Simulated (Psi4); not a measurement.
**CCSD/def2-TZVPPD (core potential) run of SnO (tin(ii) oxide)**

Aim: the vertical electron affinity of SnO (tin(ii) oxide) at CCSD/def2-TZVPPD (core potential), from 2 runs. 

The results are computed with Psi4 1.11.

**1. Starting point**

SnO: 2 atoms, total charge 0, spin state singlet. As SMILES, `[O]=[Sn]`. The shape is that of a PBE0-D4/def2-TZVP optimisation.

Bond lengths: O1–Sn2 1.818 Å.

**2. The energy at CCSD/def2-TZVPPD (core potential)**

The input, run.py:

```python
import psi4

psi4.set_memory(2200000000)
psi4.set_num_threads(1)
psi4.core.set_output_file('psi4.out', False)

mol = psi4.geometry("""
0 1
O      0.000000     0.000000    -0.007080
Sn     0.000000     0.000000     1.810660
units angstrom
symmetry c1
""")

psi4.set_options(dict(basis='def2-TZVPPD', puream=True, e_convergence=1e-09, d_convergence=1e-08, scf_type='pk', num_frozen_docc=5))

result, w = psi4.energy("ccsd", return_wfn=True)
print('E =', round(result, 9))
```

Started as:

```sh
$ python run.py
```

psi4.out:

```text
[...]
    !!!  WARNING: ECP capability is in beta. Please check occupations closely.  !!!
[...]
  Running in c1 symmetry.
[...]
  Nuclear repulsion =   51.236804536358335
[...]
  Multiplicity = 1
[...]
  Nalpha       = 15
  Nbeta        = 15
[...]
    Number of basis functions: 96
[...]
   @RHF iter   1:  -287.90120448890923   -1.58553e+00   8.82298e-03 DIIS/ADIIS
[...]
   @RHF iter  14:  -288.22020241132628   -5.34328e-12   3.29147e-09 DIIS
[...]
    Orbital Energies [Eh]
    ---------------------
    Doubly Occupied:
       1A    -20.499704     2A     -5.882866     3A     -4.074518
       4A     -4.074518     5A     -4.060864     6A     -1.358906
       7A     -1.344324     8A     -1.344324     9A     -1.331115
      10A     -1.331115    11A     -1.145854    12A     -0.556182
      13A     -0.404810    14A     -0.404810    15A     -0.384241
[...]
  @RHF Final Energy:  -288.22020241132628
   => Energetics <=
    Nuclear Repulsion Energy =             51.2368045363583349
    One-Electron Energy =                -582.5177144656529435
    Two-Electron Energy =                 243.0607075179683250
    Total Energy =                       -288.2202024113262269
[...]
 Multipole Moments:
 ------------------------------------------------------------------------------------
     Multipole            Electronic (a.u.)      Nuclear  (a.u.)        Total (a.u.)
 ------------------------------------------------------------------------------------
 L = 1.  Multiply by 2.5417464519 to convert [e a0] to [Debye]
 Dipole X            :         -0.0000000            0.0000000           -0.0000000
 Dipole Y            :          0.0000003            0.0000000            0.0000003
 Dipole Z            :         17.4380474          -15.3512859            2.0867614
 Magnitude           :                                                    2.0867614
[...]
      * MP2 total energy                      = -288.791344260473807
[...]
      * CCSD total energy                     = -288.763343954281311
```

Standard output:

```text
E = -288.763343954
```


**3. The doublet anion, same level**

The input, input.dat:

```
memory 2.2 GB

molecule {
  -1 2
  O      0.000000     0.000000    -0.007080
  Sn     0.000000     0.000000     1.810660
  symmetry c1
}

set {
  reference       uhf
  puream          true
  e_convergence   1e-09
  d_convergence   1e-08
  scf_type        pk
  num_frozen_docc 5
  maxiter         100
}

result, w = energy('ccsd/def2-TZVPPD', return_wfn=True)
print_variables()
```

Started as:

```sh
$ psi4 input.dat output.dat -n 1
```

output.dat:

```text
[...]
    !!!  WARNING: ECP capability is in beta. Please check occupations closely.  !!!
[...]
  Running in c1 symmetry.
[...]
  Nuclear repulsion =   51.236804536358335
[...]
  Multiplicity = 2
[...]
  Nalpha       = 16
  Nbeta        = 15
[...]
    Number of basis functions: 96
[...]
   @UHF iter   1:  -287.83387660824928   -1.51820e+00   9.45495e-03 DIIS/ADIIS
[...]
   @UHF iter  26:  -288.22979850590588   -1.04023e-11   3.70203e-09 DIIS
[...]
   @S^2 Observed:                7.734408468E-01
[...]
    Orbital Energies [Eh]
    ---------------------
    Alpha Occupied:
       1A    -20.280302     2A     -5.636998     3A     -3.829747
       4A     -3.827201     5A     -3.817505     6A     -1.123656
       7A     -1.096484     8A     -1.096357     9A     -1.089904
      10A     -1.085168    11A     -0.939168    12A     -0.350072
      13A     -0.244853    14A     -0.199623    15A     -0.177430
      16A     -0.026236
    Alpha Virtual:
      17A      0.188656    18A      0.198526    19A      0.227131
      20A      0.255531    21A      0.255745    22A      0.258890
      23A      0.276351    24A      0.280965    25A      0.327543
[...]
  @UHF Final Energy:  -288.22979850590588
   => Energetics <=
    Nuclear Repulsion Energy =             51.2368045363583349
    One-Electron Energy =                -589.5175268666841930
    Two-Electron Energy =                 250.0509238244199537
    Total Energy =                       -288.2297985059058760
  UHF NO Occupations:
  HONO-2 :   14  A 1.9970208
  HONO-1 :   15  A 1.9924945
[...]
 Multipole Moments:
 ------------------------------------------------------------------------------------
     Multipole            Electronic (a.u.)      Nuclear  (a.u.)        Total (a.u.)
 ------------------------------------------------------------------------------------
 L = 1.  Multiply by 2.5417464519 to convert [e a0] to [Debye]
 Dipole X            :         -0.0000000            0.0000000           -0.0000000
 Dipole Y            :         -0.0000001            0.0000000           -0.0000001
 Dipole Z            :         16.7784377          -15.3512859            1.4271518
 Magnitude           :                                                    1.4271518
[...]
      * MP2 total energy                      = -288.797356683212456
[...]
      * CCSD total energy                     = -288.776875268336482
[...]
```


**4. Summary of results**

Level: CCSD/def2-TZVPPD (core potential), 5 core orbitals frozen.

```
                                                                 quantity          value
                                                singlet SnO: total energy  -288.76334 Eh
                         singlet SnO: HOMO energy (Hartree–Fock orbitals)      -10.46 eV
                         singlet SnO: LUMO energy (Hartree–Fock orbitals)        0.14 eV
                       singlet SnO: HOMO–LUMO gap (Hartree–Fock orbitals)       10.59 eV
                 singlet SnO: correlation energy (5 core orbitals frozen)     -543.1 mEh
                                               singlet SnO: T1 diagnostic          0.032
                                              doublet anion: total energy  -288.77688 Eh
doublet anion: HOMO energy (Hartree–Fock orbitals) (highest over α and β)       -0.71 eV
 doublet anion: LUMO energy (Hartree–Fock orbitals) (lowest over α and β)        5.13 eV
               doublet anion: correlation energy (5 core orbitals frozen)     -547.1 mEh
                         doublet anion: ⟨S²⟩ of the reference determinant          0.773
                                             doublet anion: T1 diagnostic          0.041
                        vertical electron affinity (to the doublet anion)       0.368 eV
```

At fixed nuclei the extra electron is bound by 0.37 eV (8.5 kcal/mol). The T1 diagnostic (singlet SnO) of 0.032 is above the customary mark for such species, so a single reference may not serve.

Timing: of two timed runs behind this (inputs of 2 atoms), the shorter took 41 s of wall time and the longer 2.1 min, on one thread of Intel Xeon Platinum 8259CL (Skylake/Cascade Lake). The hosts were shared with other jobs.
